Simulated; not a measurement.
Run this with the program's Python interface and show what comes out.

Script `opt.py`:
```python
"""Geometry optimisation of C2H4BBr."""

import dft as az
from ase import Atoms
import numpy as np

params = {
    "basis_set": "def2-SVP",
    "xc": "cam_b3lyp",
}

atoms = Atoms(["Br", "C", "B", "C", "H", "H", "H", "H"], positions=[
    (-1.5944, 1.3007, -0.9824),
    (0.0257, 0.4232, -0.6633),
    (0.3702, 0.3939, 0.8911),
    (-0.0251, -0.8546, 0.0234),
    (0.9064, 0.5425, -1.3518),
    (0.7623, 0.9115, 1.9094),
    (0.7348, -1.5987, -0.167),
    (-1.0879, -1.1756, 0.2848),
])
mol = az.Crystal.molecule_from_ase(atoms)

calc = (
    mol.calculation()
    .basis(gaussian=params["basis_set"])
    .functional(params["xc"])
    .accuracy("high")
    .scf(lower_state_search="standard")
)
symbols = [site.symbol for site in mol.cartesian_sites]
start = np.array([site.position_ang for site in mol.cartesian_sites], dtype=float)
def progress(event):
    if event["event"] == "relax_step":
        row = event["data"]
        print(f"step {row['step']:3d}  E = {row['lagrangian_ev']:.6f} eV  max force {row['allowed_force_max_ev_ang']:.4f} eV/A")


r = calc.relax(force_tolerance=0.02).session().plan().execute(on_event=progress).report
end = np.array(r["positions_ang"])

print("reference energy %16.6f eV" % r["reference_energy_ev"])
print("total energy     %16.6f eV" % r["free_energy_ev"])
print("occupied (up, down):", r["n_occupied"], " virtual:", r["n_virtual"], " frozen:", r["n_frozen"])

print("bond        before    after (A)")
for i, j in [(0, 1), (1, 2), (1, 3), (1, 4), (2, 3), (2, 5), (3, 6), (3, 7)]:
    d0, d1 = (np.linalg.norm(xyz[i] - xyz[j]) for xyz in (start, end))
    print(f"{symbols[i]}{i}-{symbols[j]}{j}".ljust(10), f"{d0:8.4f} {d1:8.4f}")
with open("c2h4bbr_opt.xyz", "w") as handle:
    handle.write(f"{len(symbols)}\nrelaxed C2H4BBr\n")
    handle.writelines(f"{s:2s} {x:11.6f} {y:11.6f} {z:11.6f}\n" for s, (x, y, z) in zip(symbols, end))
```

```console
$ python opt.py
step   1  E = -72850.535098 eV  max force 2.6126 eV/A
step   2  E = -72850.893712 eV  max force 0.9804 eV/A
step   3  E = -72850.948333 eV  max force 0.1619 eV/A
step   4  E = -72850.952003 eV  max force 0.0682 eV/A
step   5  E = -72850.953712 eV  max force 0.0675 eV/A
step   6  E = -72850.954768 eV  max force 0.0453 eV/A
step   7  E = -72850.955016 eV  max force 0.0385 eV/A
step   8  E = -72850.955600 eV  max force 0.0306 eV/A
step   9  E = -72850.956014 eV  max force 0.0129 eV/A
reference energy    -72850.956032 eV
total energy        -72850.956032 eV
occupied (up, down): [28, 28]  virtual: [66, 66]  frozen: 0
bond        before    after (A)
Br0-C1       1.8699   1.9282
C1-B2        1.5924   1.5308
C1-C3        1.4515   1.5303
C1-H4        1.1242   1.0920
B2-C3        1.5710   1.5290
B2-H5        1.2077   1.1920
C3-H6        1.0805   1.0965
C3-H7        1.1406   1.0964
```

`c2h4bbr_opt.xyz`, as written:
```text
8
relaxed C2H4BBr
Br   -1.543963    1.415386   -1.038095
C     0.079301    0.466243   -0.611472
B     0.418428    0.374566    0.878519
C    -0.030455   -0.874095    0.118750
H     0.811151    0.550703   -1.417529
H     0.676758    0.939583    1.895838
H     0.698468   -1.625533   -0.207412
H    -1.017688   -1.303952    0.325600
```

Reading the output:
- The settings weren't tested for convergence.
- The end point is the stationary point reached from this start; no frequency run checks that it is a minimum, and the basis set is modest.
- Run time: 79 s on 1 thread of Intel(R) Xeon(R) 6975P-C (Granite Rapids), on a shared host, peak memory 0.49 GiB.

(Lines on the test bed's own set-up are left out of the output.)
